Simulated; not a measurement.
# PtI3: a trial structure relaxed

Where does this trial cell of PtI3 go when cell and atoms are let free?

Program: an electronic-structure code. Level of theory: DFT PBE, scalar-relativistic, plane waves, PAW. These are calculated values, not measurements.

### 1 The system as given

Symmetry: Im-3m, No. 229, cubic system. The conventional cell has a = 6.771 Å, b = 6.771 Å, c = 6.771 Å, α = 90.00°, β = 90.00°, γ = 90.00°. Pt (site symmetry m-3m) is surrounded by 6 I at 3.39 Å. I (site symmetry 4/mmm) is surrounded by 2 Pt at 3.39 Å and 4 I at 3.39 Å.

As a file:

```xyz
4
Lattice="-3.3857 3.3857 3.3857 3.3857 -3.3857 3.3857 3.3857 3.3857 -3.3857" Properties=species:S:1:pos:R:3 pbc="T T T"
Pt    0.0000    0.0000    0.0000
I     3.3857    0.0000    0.0000
I     0.0000    3.3857    0.0000
I     0.0000    0.0000    3.3857
```

A structure generator made this guess: species swapped into a database cell of Sb3Au (Im-3m, No. 229), with I on the Sb sites and Pt on the Au sites. Its size is a rough estimate.

### 2 The guess as it stands, on a coarse mesh

input.yaml reads:

```yaml
crystal:
  lattice:
    - [-3.38572206, 3.38572206, 3.38572206]
    - [3.38572206, -3.38572206, 3.38572206]
    - [3.38572206, 3.38572206, -3.38572206]
  atoms:
    - { symbol: Pt, position: [0.0, 0.0, 0.0] }
    - { symbol: I, position: [0.0, 0.5, 0.5] }
    - { symbol: I, position: [0.5, 0.0, 0.5] }
    - { symbol: I, position: [0.5, 0.5, 0.0] }
basis:
  ecutwfc: 420
kpoints:
  mp_grid: { grid: [4, 4, 4] }
hamiltonian:
  xc: pbe
scf:
  occupations: { method: gaussian, width: 0.1 }
  lower_state_search: "off"
output:
  forces: true
  stress: true
  eigenvalues: true
```

On the command line:

```sh
$ dft run input.yaml --threads 1 --pin off --max-ram 2048MiB --backend cpu --events-out ev --progress --plain --runs-dir out
```

Output, cut to the lines that bear on the results:

```text
Warning: RAYON_NUM_THREADS=1 ignored (pool sized by the plan → 1); use --threads N
[...]
Pseudopotentials: kind: paw
Pseudopotential: Pt, paw, valence charge 18, recommended cutoff 420 eV (normal), Pt.paw
Pseudopotential: I, paw, valence charge 17, recommended cutoff 420 eV (normal), I.paw
Functional definition: PBE
[...]
Crystal: 4 atoms, lattice volume = 155.244 Å³
Basis set: ecut = 420 eV, 3055 PW (Γ), exchange–correlation on 80×80×80 points (8 copies of the dense FFT grid, shifted against one another)
Bands: 42, of which v1, the nominal top of the filled ones, is band 35 counted from 1 (34 counted from 0)
Symmetry: 48 space group operations
Space group: Im-3m (ITA 229), of the structure as read, at distance tolerance 5.4e-5 Å
k-points: 8 of 64
[...]
SCF iter   1: F=—  HF=-35058.333494 eV  |F-HF|=—  |Δ(HF+E_count)|=         —  Δρ=9.02e-3  dr2=3.96e-1  ethr=1.77e-3  ⟨swp⟩=8.5  Hψ=1412  notcnv=0  defer=4
[...]
SCF iter   7: F=-35058.301973 eV  HF=-35058.301973 eV  |F-HF|=2.43e-8  |Δ(HF+E_count)|=   1.33e-7  Δρ=4.37e-6  dr2=2.68e-8  ethr=1.45e-10  ⟨swp⟩=9.6  Hψ=1525  notcnv=0
[...]
SCF converged after 7 iterations
Free energy (F): -35058.301973 eV
[...]
E sigma→0 (E₀):  -35058.270094 eV
Entropy (-TS):   -0.063758 eV (-15.940 meV/atom)
Fermi energy:    6.062514 eV
[...]
--- Forces (eV/Å), atoms counted from 1 ---
  atom   1  Pt    -0.00000000     0.00000000     0.00000000
  atom   2  I      0.00000000    -0.00000000    -0.00000000
  atom   3  I      0.00000000    -0.00000000    -0.00000000
  atom   4  I      0.00000000    -0.00000000    -0.00000000
[...]
--- Stress (GPa, compression-positive) ---
       -4.198794       0.000000      -0.000000
        0.000000      -4.198794      -0.000000
        0.000000       0.000000      -4.198794
  P = ⅓ Tr σ = -4.1988 GPa (-41.988 kbar)
--- Band table (eV; the first three rows and the last of 8) ---
[...]
```

It took 6.4 s on 1 thread of Arm Neoverse N1, shared host; peak memory 0.45 GiB.

Read-out: pressure -4.2 GPa, largest force 0.00 eV/Å, gap on this mesh none (metal). A guess like this is first relaxed loosely on the coarse mesh.

### 3 Rough relaxation on the coarse mesh

input.yaml: that of step 2 with these lines changed.

```diff
@@ -23 +23,6 @@
   eigenvalues: true
+relax:
+  adjacent_minimum: "off"
+  f_tol: 0.04
+  max_steps: 70
+  cell: { stress_tol: 0.4 }
```

On the command line:

```sh
$ dft run input.yaml --threads 1 --pin off --max-ram 2048MiB --backend cpu --events-out ev --progress --plain --runs-dir out
```

Output:

```text
Warning: RAYON_NUM_THREADS=1 ignored (pool sized by the plan → 1); use --threads N
Engine: dft, aarch64-unknown-linux-gnu
[... 4 set-up lines as earlier in the session ...]
  parameter kappa = 0.804
  parameter beta = 0.06672455060314922
  exchange = pbe_x(kappa = kappa, mu = beta*pi^2/3)
  correlation = pbe_c(beta = beta)
Crystal: 4 atoms, lattice volume = 155.244 Å³
Basis set: ecut = 420 eV, 3055 PW (Γ), exchange–correlation on 80×80×80 points (8 copies of the dense FFT grid, shifted against one another)
Bands: 42, of which v1, the nominal top of the filled ones, is band 35 counted from 1 (34 counted from 0)
[... 2 set-up lines as earlier in the session ...]
k-points: 8 of 64
Non-local potential: Pt, projectors of the file, l = 0: 3, l = 1: 2, l = 2: 2, l = 3: 1
Non-local potential: I, projectors of the file, l = 0: 2, l = 1: 2, l = 2: 2, l = 3: 2
PAW form: soft (Blöchl's): semilocal exchange-correlation on the pseudo side does not see the compensation charge
PAW one-centre angular grid: Pt, 590 points (default); XC on 64 Gauss nodes
PAW one-centre angular grid: I, 590 points (default); XC on 64 Gauss nodes
Initial density: superposition of atomic densities (neutral atoms: chi_scale 0, normalization atom), corrected by the library's trained network
Initial wavefunctions: pseudopotential atomic-orbital guess
Functional: x = pbe(κ = 0.804, μ = 0.2195149727645171), c = pbe(β = 0.06672455060314922)
SCF iter   1: F=—  HF=-35058.333494 eV  |F-HF|=—  |Δ(HF+E_count)|=         —  Δρ=9.02e-3  dr2=3.96e-1  ethr=1.77e-3  ⟨swp⟩=8.5  Hψ=1412  notcnv=0  defer=4
preconditioner: auto → LDOS  [insulator: Δε(μ)=0.244 eV  Ē_g=8.289 eV  σ=0.100 eV  W_gap=0.77  n_scr=42 (ndim 8)  ℏωp=16.6 eV  f_vac=0.088  D(μ)=10.89/eV (n_scr^D=134)  ε∞_Penn≈5.0  β→1.0]
SCF iter   2: F=—  HF=-35058.311892 eV  |F-HF|=—  |Δ(HF+E_count)|=   2.16e-2  Δρ=5.45e-3  dr2=1.35e-1  ethr=5.74e-4  ⟨swp⟩=1.0  Hψ=400  notcnv=0  defer=8
SCF iter   3: F=—  HF=-35058.302575 eV  |F-HF|=—  |Δ(HF+E_count)|=   9.32e-3  Δρ=1.49e-3  dr2=8.20e-3  ethr=1.96e-4  ⟨swp⟩=1.0  Hψ=321  notcnv=0  defer=8
SCF iter   4: F=—  HF=-35058.302001 eV  |F-HF|=—  |Δ(HF+E_count)|=   5.74e-4  Δρ=2.97e-4  dr2=1.80e-4  ethr=1.19e-5  ⟨swp⟩=1.9  Hψ=436  notcnv=0  defer=8
SCF iter   5: F=—  HF=-35058.301972 eV  |F-HF|=—  |Δ(HF+E_count)|=   2.94e-5  Δρ=6.57e-5  dr2=7.23e-6  ethr=2.61e-7  ⟨swp⟩=2.0  Hψ=587  notcnv=0  defer=8
SCF iter   6: F=—  HF=-35058.301973 eV  |F-HF|=—  |Δ(HF+E_count)|=   1.55e-6  Δρ=2.92e-5  dr2=2.16e-6  ethr=1.05e-8  ⟨swp⟩=2.0  Hψ=483  notcnv=0  defer=8
SCF iter   7: F=-35058.301973 eV  HF=-35058.301973 eV  |F-HF|=2.34e-8  |Δ(HF+E_count)|=   1.15e-7  Δρ=4.42e-6  dr2=2.74e-8  ethr=1.45e-10  ⟨swp⟩=11.4  Hψ=1634  notcnv=0
SCF 1 converged in 7 iterations: F = -35058.301973 eV  dr2 = 2.74e-8
relax step   1: F+E_penalty+E_count = -35058.30197327 eV  Δ(F+E_penalty+E_count) = +0.000e0 eV  max|allowed force component| = 1.997e-29 eV/Å  Δτ_max = 0.0000 Å  P = -4.199 GPa  Ω = 155.244 Å³  (7 SCF iters, dr2 threshold 1.00e-7 eV, accepted)
Crystal: 4 atoms, lattice volume = 134.071 Å³
Basis set: ecut = 420 eV, 2659 PW (Γ), exchange–correlation on 80×80×80 points (8 copies of the dense FFT grid, shifted against one another)
Initial density: handed on by an earlier stage of this run
Initial wavefunctions: those handed on with the density
iter 1 solved again at ethr=2.07e-3 eV; its pass at ethr=3.10e-3 eV (dr2=1.43e0 eV) is discarded
SCF iter   1: F=—  HF=-35058.835162 eV  |F-HF|=—  |Δ(HF+E_count)|=         —  Δρ=1.93e-2  dr2=1.41e0  ethr=2.07e-3  ⟨swp⟩=1.5  Hψ=1679  notcnv=0
preconditioner: auto → LDOS  [metal: Δε(μ)=0.037 eV  Ē_g=8.674 eV  σ=0.100 eV  W_gap=0.21  n_scr=42 (ndim 8)  ℏωp=17.9 eV  f_vac=0.054  D(μ)=12.88/eV (n_scr^D=176)  β→1.0]
SCF iter   2: F=—  HF=-35058.727216 eV  |F-HF|=—  |Δ(HF+E_count)|=   1.08e-1  Δρ=7.76e-3  dr2=2.24e-2  ethr=2.04e-3  ⟨swp⟩=1.9  Hψ=349  notcnv=0
SCF iter   3: F=—  HF=-35058.723895 eV  |F-HF|=—  |Δ(HF+E_count)|=   3.32e-3  Δρ=9.77e-4  dr2=1.61e-3  ethr=3.25e-5  ⟨swp⟩=2.0  Hψ=514  notcnv=0  defer=1
SCF iter   4: F=—  HF=-35058.723716 eV  |F-HF|=—  |Δ(HF+E_count)|=   1.79e-4  Δρ=2.28e-4  dr2=4.79e-5  ethr=2.33e-6  ⟨swp⟩=2.0  Hψ=584  notcnv=0  defer=1
SCF iter   5: F=—  HF=-35058.723751 eV  |F-HF|=—  |Δ(HF+E_count)|=   3.47e-5  Δρ=8.73e-5  dr2=1.46e-5  ethr=6.94e-8  ⟨swp⟩=2.0  Hψ=598  notcnv=0  defer=1
SCF iter   6: F=—  HF=-35058.723751 eV  |F-HF|=—  |Δ(HF+E_count)|=   5.20e-7  Δρ=2.66e-5  dr2=1.55e-6  ethr=2.11e-8  ⟨swp⟩=2.0  Hψ=389  notcnv=0  defer=1
SCF iter   7: F=-35058.723751 eV  HF=-35058.723751 eV  |F-HF|=3.24e-8  |Δ(HF+E_count)|=   6.25e-8  Δρ=5.91e-6  dr2=7.94e-8  ethr=5.80e-10  ⟨swp⟩=9.5  Hψ=1360  notcnv=0
SCF 2 converged in 7 iterations: F = -35058.723751 eV  dr2 = 7.94e-8
relax step   2: F+E_penalty+E_count = -35058.72375129 eV  Δ(F+E_penalty+E_count) = -4.218e-1 eV  max|allowed force component| = 1.976e-29 eV/Å  Δτ_max = 0.0000 Å  P = -1.675 GPa  Ω = 134.071 Å³  energy of the carried Pulay correction = +2.631e-3 eV  (7 SCF iters, dr2 threshold 4.00e-7 eV, accepted)
Crystal: 4 atoms, lattice volume = 122.969 Å³
Basis set: ecut = 420 eV, 2347 PW (Γ), exchange–correlation on 80×80×80 points (8 copies of the dense FFT grid, shifted against one another)
iter 1 solved again at ethr=9.26e-4 eV; its pass at ethr=3.10e-3 eV (dr2=6.39e-1 eV) is discarded
SCF iter   1: F=—  HF=-35058.797512 eV  |F-HF|=—  |Δ(HF+E_count)|=         —  Δρ=1.40e-2  dr2=6.26e-1  ethr=9.26e-4  ⟨swp⟩=1.8  Hψ=1651  notcnv=0
preconditioner: auto → LDOS  [metal: Δε(μ)=0.068 eV  Ē_g=8.967 eV  σ=0.100 eV  W_gap=0.37  n_scr=42 (ndim 8)  ℏωp=18.6 eV  f_vac=0.038  D(μ)=11.74/eV (n_scr^D=140)  β→1.0]
SCF iter   2: F=—  HF=-35058.757902 eV  |F-HF|=—  |Δ(HF+E_count)|=   3.96e-2  Δρ=5.97e-3  dr2=1.13e-1  ethr=9.07e-4  ⟨swp⟩=2.0  Hψ=368  notcnv=0
SCF iter   3: F=—  HF=-35058.750135 eV  |F-HF|=—  |Δ(HF+E_count)|=   7.77e-3  Δρ=1.20e-3  dr2=1.43e-3  ethr=1.63e-4  ⟨swp⟩=1.1  Hψ=337  notcnv=0
SCF iter   4: F=—  HF=-35058.750337 eV  |F-HF|=—  |Δ(HF+E_count)|=   2.02e-4  Δρ=1.88e-4  dr2=2.61e-5  ethr=2.07e-6  ⟨swp⟩=2.0  Hψ=656  notcnv=0
SCF iter   5: F=—  HF=-35058.750355 eV  |F-HF|=—  |Δ(HF+E_count)|=   1.82e-5  Δρ=5.03e-5  dr2=1.99e-6  ethr=3.78e-8  ⟨swp⟩=2.1  Hψ=602  notcnv=0
SCF iter   6: F=—  HF=-35058.750358 eV  |F-HF|=—  |Δ(HF+E_count)|=   2.35e-6  Δρ=2.30e-5  dr2=1.09e-6  ethr=5.80e-10  ⟨swp⟩=10.1  Hψ=1599  notcnv=0
SCF iter   7: F=-35058.750358 eV  HF=-35058.750358 eV  |F-HF|=6.06e-8  |Δ(HF+E_count)|=   3.72e-8  Δρ=6.71e-6  dr2=9.57e-8  ethr=5.80e-10  ⟨swp⟩=3.1  Hψ=1092  notcnv=0
SCF 3 converged in 7 iterations: F = -35058.750358 eV  dr2 = 9.57e-8
relax step   3: F+E_penalty+E_count = -35058.75035783 eV  Δ(F+E_penalty+E_count) = -2.661e-2 eV  max|allowed force component| = 1.074e-28 eV/Å  Δτ_max = 0.0000 Å  P = +1.205 GPa  Ω = 122.969 Å³  energy of the carried Pulay correction = +4.171e-3 eV  (7 SCF iters, dr2 threshold 4.00e-7 eV, accepted)
Crystal: 4 atoms, lattice volume = 126.991 Å³
Basis set: ecut = 420 eV, 2491 PW (Γ), exchange–correlation on 80×80×80 points (8 copies of the dense FFT grid, shifted against one another)
iter 1 solved again at ethr=1.17e-4 eV; its pass at ethr=3.10e-3 eV (dr2=8.09e-2 eV) is discarded
SCF iter   1: F=—  HF=-35058.770945 eV  |F-HF|=—  |Δ(HF+E_count)|=         —  Δρ=4.90e-3  dr2=7.94e-2  ethr=1.17e-4  ⟨swp⟩=2.0  Hψ=1613  notcnv=0
preconditioner: auto → LDOS  [metal: Δε(μ)=0.063 eV  Ē_g=8.835 eV  σ=0.100 eV  W_gap=0.34  n_scr=42 (ndim 8)  ℏωp=18.3 eV  f_vac=0.044  D(μ)=9.84/eV (n_scr^D=134)  β→1.0]
SCF iter   2: F=—  HF=-35058.765755 eV  |F-HF|=—  |Δ(HF+E_count)|=   5.19e-3  Δρ=2.41e-3  dr2=2.00e-2  ethr=1.15e-4  ⟨swp⟩=1.0  Hψ=336  notcnv=0
SCF iter   3: F=—  HF=-35058.764160 eV  |F-HF|=—  |Δ(HF+E_count)|=   1.59e-3  Δρ=4.23e-4  dr2=1.10e-4  ethr=2.90e-5  ⟨swp⟩=1.1  Hψ=337  notcnv=0
SCF iter   4: F=—  HF=-35058.764203 eV  |F-HF|=—  |Δ(HF+E_count)|=   4.23e-5  Δρ=9.12e-5  dr2=7.06e-6  ethr=1.59e-7  ⟨swp⟩=2.0  Hψ=611  notcnv=0
SCF iter   5: F=-35058.764201 eV  HF=-35058.764201 eV  |F-HF|=1.94e-7  |Δ(HF+E_count)|=   1.82e-6  Δρ=1.44e-5  dr2=1.67e-7  ethr=5.80e-10  ⟨swp⟩=6.5  Hψ=1694  notcnv=0
SCF 4 converged in 5 iterations: F = -35058.764201 eV  dr2 = 1.67e-7
relax step   4: F+E_penalty+E_count = -35058.76420097 eV  Δ(F+E_penalty+E_count) = -1.384e-2 eV  max|allowed force component| = 1.225e-28 eV/Å  Δτ_max = 0.0000 Å  P = -0.018 GPa  Ω = 126.991 Å³  energy of the carried Pulay correction = +3.599e-3 eV  (5 SCF iters, dr2 threshold 4.00e-7 eV, accepted)
Initial wavefunctions: pseudopotential atomic-orbital guess (no wavefunctions were taken with the density)
iter 1 solved again at ethr=2.17e-7 eV; its pass at ethr=3.10e-3 eV (dr2=1.50e-4 eV) is discarded
SCF iter   1: F=—  HF=-35058.760630 eV  |F-HF|=—  |Δ(HF+E_count)|=         —  Δρ=2.34e-4  dr2=9.93e-6  ethr=2.17e-7  ⟨swp⟩=3.1  Hψ=2276  notcnv=0
preconditioner: auto → LDOS  [metal: Δε(μ)=0.056 eV  Ē_g=8.838 eV  σ=0.100 eV  W_gap=0.30  n_scr=42 (ndim 8)  ℏωp=18.3 eV  f_vac=0.043  D(μ)=12.02/eV (n_scr^D=140)  β→1.0]
SCF iter   2: F=—  HF=-35058.760650 eV  |F-HF|=—  |Δ(HF+E_count)|=   2.00e-5  Δρ=4.20e-5  dr2=1.37e-6  ethr=1.44e-8  ⟨swp⟩=2.0  Hψ=626  notcnv=0
SCF iter   3: F=—  HF=-35058.760643 eV  |F-HF|=—  |Δ(HF+E_count)|=   7.14e-6  Δρ=8.84e-6  dr2=5.51e-8  ethr=1.99e-9  ⟨swp⟩=2.0  Hψ=612  notcnv=0
SCF iter   4: F=-35058.760643 eV  HF=-35058.760643 eV  |F-HF|=8.80e-10  |Δ(HF+E_count)|=   4.57e-9  Δρ=1.42e-6  dr2=1.91e-9  ethr=3.71e-12  ⟨swp⟩=6.4  Hψ=1723  notcnv=0
SCF 5 converged in 4 iterations: F = -35058.760643 eV  dr2 = 1.91e-9
relax step   5: F+E_penalty+E_count = -35058.76064260 eV  Δ(F+E_penalty+E_count) = +3.558e-3 eV  max|allowed force component| = 1.300e-28 eV/Å  Δτ_max = 0.0000 Å  P = -0.026 GPa  Ω = 126.991 Å³  stress off target by 2.63e-2 GPa  SCF on the basis re-selected at this cell (its energy is not comparable with the rows above)  (4 SCF iters)
basis re-selected at this cell: Δ(F+E_penalty+E_count) = +3.558e-3 eV, ΔP = -0.008 GPa vs the last step (what re-selecting the basis moved, of the pressure what is left beyond the Pulay correction that the steps carried, after the strain that the cell walked since its last selection, with what the two solves' SCF thresholds leave and, on support functions, any second-order correction that the steps lacked; it is no measure of the basis error at this ecutwfc). This SCF's stress stands 2.63e-2 GPa from its target on what of the cell is left free (relax.cell.stress_tol is 4.00e-1 GPa) and its largest allowed force component is 1.30e-28 eV/Å (relax.f_tol is 4.00e-2 eV/Å): within both
SCF converged after 4 iterations
Free energy (F): -35058.760643 eV
Harris-Foulkes:  -35058.760643 eV  (|F-HF|=8.80e-10)
Internal energy: -35058.700553 eV  (E = F + TS)
E sigma→0 (E₀):  -35058.730598 eV
Entropy (-TS):   -0.060090 eV (-15.022 meV/atom)
Fermi energy:    9.129952 eV
--- Per-component energies (eV) ---
  E_band       = -1374.614939
  E_kinetic    = 1204.404495
  E_local      = -7641.785103  (includes V_loc(G=0)·N_el)
  E_nonlocal   = -73.999682
  E_hartree    = 3674.413775
  E_xc         = -643.396743
  E_vxc        = -684.871060  (∫ρ·V_xc dr)
  E_paw        = -23897.000765  (= ΣΔE_a)
  E_vpaw       = -1527.188888  (= ΣTr[D̂ρ^β])
  E_aug_tail   = 0.000175  (compensation charges beyond the density's cutoff)
  E_ewald      = -7681.336705
  E_smearing   = -0.060090  (= −TS)
  E_closure    = 0.000000  (closes the sum)
  Σ components = -35058.760643   (vs F -35058.760643, Δ=0.00e0)
--- Forces (eV/Å), atoms counted from 1 ---
  atom   1  Pt     0.00000000    -0.00000000    -0.00000000
  atom   2  I      0.00000000     0.00000000     0.00000000
  atom   3  I     -0.00000000     0.00000000     0.00000000
  atom   4  I     -0.00000000    -0.00000000    -0.00000000
  max |Σ_I F_I| component: 2.76e-28 eV/Å
--- Stress (GPa, compression-positive) ---
       -0.026328      -0.000000       0.000000
       -0.000000      -0.026328      -0.000000
       -0.000000      -0.000000      -0.026328
  P = ⅓ Tr σ = -0.0263 GPa (-0.263 kbar)
--- Band table (eV; the first three rows and the last of 8) ---
  k-point 0: bands = ["-87.5358", "-41.8175", "-41.8175", "-41.8175", "-36.4578", "-36.4578", "-36.4520", "-36.4498", "-36.4498", "-36.4498", "-36.4458", "-36.4458", "-36.4458", "-36.4360", "-36.4360", "-36.4360", "-36.4311", "-36.4311", "-36.4117", "-5.3417", "-3.0030", "-3.0030", "4.1815", "4.1815", "4.1815", "6.1823", "6.1823", "6.1823", "7.6476", "7.6476", "7.6476", "7.8342", "7.8342", "8.3679", "10.2488", "10.2488", "10.2488", "13.4178", "13.4178", "13.4178", "16.8312", "16.8312"]
  k-point 1: bands = ["-87.5358", "-41.8176", "-41.8176", "-41.8175", "-36.4564", "-36.4524", "-36.4499", "-36.4490", "-36.4490", "-36.4484", "-36.4459", "-36.4459", "-36.4459", "-36.4372", "-36.4366", "-36.4365", "-36.4344", "-36.4321", "-36.4162", "-5.0833", "-3.4049", "-3.0735", "4.0468", "4.7351", "4.8315", "5.1656", "5.8121", "6.0592", "7.7612", "7.8290", "7.8356", "7.8957", "8.7735", "8.9084", "8.9634", "9.9940", "10.2860", "13.8585", "14.0944", "14.2228", "15.8809", "16.5246"]
  k-point 2: bands = ["-87.5358", "-41.8176", "-41.8176", "-41.8175", "-36.4556", "-36.4481", "-36.4480", "-36.4466", "-36.4463", "-36.4463", "-36.4460", "-36.4440", "-36.4429", "-36.4410", "-36.4390", "-36.4372", "-36.4372", "-36.4365", "-36.4213", "-4.5982", "-4.0207", "-3.1404", "3.9255", "4.3854", "5.4349", "5.9578", "6.4722", "6.5096", "6.6266", "6.7670", "7.8320", "7.9207", "8.0033", "8.4159", "9.8531", "10.3849", "12.0402", "13.3955", "14.0580", "14.2692", "15.8919", "16.4159"]
  k-point 7: bands = ["-87.5358", "-41.8175", "-41.8175", "-41.8175", "-36.4609", "-36.4534", "-36.4534", "-36.4492", "-36.4492", "-36.4492", "-36.4464", "-36.4464", "-36.4464", "-36.4363", "-36.4359", "-36.4359", "-36.4359", "-36.4187", "-36.4187", "-4.4518", "-4.4518", "-2.4701", "3.4838", "3.4838", "3.4838", "6.7437", "6.7437", "6.7437", "7.8384", "7.8384", "7.8384", "7.8623", "7.8623", "8.5926", "10.4100", "10.4100", "10.4100", "15.3374", "15.3374", "15.3374", "17.0966", "17.2069"]
--- Relaxed structure (4 steps of the walk, 4 accepted, 1 SCFs on fresh bases) ---
  F+E_penalty+E_count = -35058.76064260 eV   max|allowed force component| = 1.300e-28 eV/Å   (the final SCF, on the basis selected at the relaxed cell)
  cell:  # Å, volume = 126.9909 Å³
    - [-3.1664368008883366, 3.1664368008883366, 3.1664368008883366]
    - [3.1664368008883366, -3.1664368008883366, 3.1664368008883366]
    - [3.1664368008883366, 3.1664368008883366, -3.1664368008883366]
  atoms:
    - { symbol: Pt, position: [8.739970558755123e-36, -3.88113946853257e-35, -2.4738560734684314e-35] }
    - { symbol: I, position: [-4.319293514229072e-34, 0.5000000000000001, 0.5000000000000001] }
    - { symbol: I, position: [0.5000000000000001, -3.6215494857169872e-34, 0.5000000000000001] }
    - { symbol: I, position: [0.5000000000000001, 0.5000000000000001, -1.3511157618774835e-34] }
```

Run time: 34 s. Hardware: 1 thread of Arm Neoverse N1, shared host; peak memory 0.47 GiB.

Relaxation path:

```csv
step,E - E(step 1) (eV/cell),largest force component (eV/Å),pressure (GPa),volume (Å³)
1,0.0000,0.0000,-4.20,155.24
2,-0.4218,0.0000,-1.68,134.07
3,-0.4484,0.0000,1.21,122.97
4,-0.4622,0.0000,-0.02,126.99
5,-0.4587,0.0000,-0.03,126.99
```

Step 1 is the start. Step 5 repeats the geometry before it on a plane-wave basis chosen anew for that cell, so its energy need not be comparable with the rows above.

Lengths and angles in the start's conventional setting:

|  | before | after | change |
| --- | --- | --- | --- |
| a (Å) | 6.771 | 6.333 | -6.5 % |
| b (Å) | 6.771 | 6.333 | -6.5 % |
| c (Å) | 6.771 | 6.333 | -6.5 % |
| volume (Å³/atom) | 38.81 | 31.75 | -18.2 % |
| shortest distance (Å) | 3.386 | 3.166 | -6.5 % |
| space group (0.01 Å) | Im-3m | Im-3m | same |

Forces and stress were held to the start's 48 operations: a distortion of lower symmetry was not tested.

[end of part 1 of 2]
